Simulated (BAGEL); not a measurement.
# HSe (SMILES [SeH]): UHF/cc-pVTZ (density fitting with qzvpp-jkfit)

Aim: the electronic atomisation energy of HSe at UHF/cc-pVTZ (density fitting with qzvpp-jkfit), from 3 runs. 

Program for the calculation: BAGEL 1.2.2.

15 further runs of the same task are left out: 2 that didn't finish, 13 set aside as unsound or not needed.

### 1 The system as given

The species is HSe (2 atoms), meant as a doublet with charge 0. SMILES: `[SeH]`. Geometry: relaxed at PBE0-D4/def2-TZVP.

Bond lengths: Se1–H2 1.471 Å.

### 2 A single-point energy at UHF/cc-pVTZ (density fitting with qzvpp-jkfit)

Input file job.json:

```json
{ "bagel" : [

{
  "title" : "molecule",
  "basis" : "cc-pvtz.json",
  "df_basis" : "qzvpp-jkfit",
  "angstrom" : true,
  "geometry" : [
    { "atom" : "Se", "xyz" : [      -0.624700,       0.225700,      -0.315900 ] },
    { "atom" : "H", "xyz" : [       0.624700,      -0.225700,       0.315900 ] }
  ]
},

{ "title" : "uhf", "nopen" : 1 },

{ "title" : "print", "file" : "orbitals.molden", "orbitals" : true }

]}
```

The basis set cc-pVTZ is read from a file made from the Basis Set Exchange's data (not shown).

Command:

```bash
$ BAGEL_NUM_THREADS=1 BAGEL job.json > job.out
```

Standard output:

```text
* using 1 threads per process

  ===============================================================
  ===============================================================

  *** Geometry ***

  { "atom" : "Se", "xyz" : [     -1.180512,      0.426511,     -0.596964 ] },
  { "atom" : "H", "xyz" : [      1.180512,     -0.426511,      0.596964 ] },

  Number of auxiliary basis functions:      284

  Since a DF basis is specified, we compute 2- and 3-index integrals:
    o Being stored without compression. Storage requirement is 0.007 GB

  Number of basis functions:       57
  Number of electrons      :       35

    * METHOD: MOLECULE                             0.14

  *** Open-shell HF ***

  === Nuclear Repulsion ===
    12.2308907978

      * DIIS with orbital gradients will be used.

  === UHF iteration (cc-pvtz.json) ===
      0      -2400.43800762          0.01263530           0.05
      1      -2400.45240440          0.00402707           0.05
      2      -2400.45425935          0.00160889           0.05
      3      -2400.45459510          0.00060718           0.05
      4      -2400.45464915          0.00008046           0.05
      5      -2400.45465291          0.00001721           0.05
      6      -2400.45465328          0.00000488           0.05
      7      -2400.45465336          0.00000169           0.05
      8      -2400.45465339          0.00000055           0.05
      9      -2400.45465340          0.00000026           0.05
     10      -2400.45465340          0.00000013           0.05
     11      -2400.45465340          0.00000007           0.05
     12      -2400.45465340          0.00000003           0.05
     13      -2400.45465340          0.00000001           0.05
    * SCF iteration converged.

    * S^2 (UHF) is 0.7613

    * Permanent dipole moment:
           (   -0.220300,     0.079593,    -0.111402) a.u.

    * METHOD: UHF                                  0.89

    * METHOD: PRINT                                0.01

  ===============================================================
```

Wall time 1.2 s (1 thread of Arm Neoverse N1, shared host).

### 3 The H atom

Input file hf.json:

```json
{ "bagel": [

{
  "title": "molecule",
  "basis": "cc-pvtz.json",
  "df_basis": "qzvpp-jkfit",
  "angstrom": true,
  "geometry": [
    { "atom": "H", "xyz": [    0.000000,    0.000000,    0.000000 ] }
  ]
},
{ "title": "uhf", "nopen": 1 },
{ "title": "print", "file": "orbitals.molden", "orbitals": true }

]}
```

The basis set cc-pVTZ is read from a file made from the Basis Set Exchange's data (not shown).

Run the same way, it converges to -0.49981 Eh (log not shown).

### 4 The Se atom

Input file input.json:

```json
{ "bagel" : [

{
  "title" : "molecule",
  "basis" : "cc-pvtz.json",
  "df_basis" : "qzvpp-jkfit",
  "angstrom" : true,
  "geometry" : [
    { "atom" : "Se", "xyz" : [    0.000000,    0.000000,    0.000000 ] }
  ]
},
{ "title" : "uhf", "nopen" : 2 },
{ "title" : "print", "file" : "orbitals.molden", "orbitals" : true }

]}
```

The basis set cc-pVTZ is read from a file made from the Basis Set Exchange's data (not shown).

Run the same way, it converges to -2399.87210 Eh (log not shown).

### 5 What came out

Level: UHF/cc-pVTZ (density fitting with qzvpp-jkfit).

| quantity | value |
| --- | --- |
| molecule: total energy | -2400.45465 Eh |
| molecule: dipole moment | 0.66 D |
| molecule: ⟨S²⟩ | 0.761 |
| H atom: total energy | -0.49981 Eh |
| H atom: dipole moment | 0.00 D |
| H atom: ⟨S²⟩ | 0.750 |
| Se atom: total energy | -2399.87210 Eh |
| Se atom: dipole moment | 0.00 D |
| Se atom: ⟨S²⟩ | 2.010 |
| electronic atomisation energy | 2.252 eV |

**Reading.** Taking the molecule apart into free atoms costs 2.25 eV (217 kJ/mol), before zero-point energy and without spin-orbit coupling. Hartree–Fock lacks the correlation of the bonding pairs, which as a rule makes this value much too low; in minimal bases other errors can mask that.
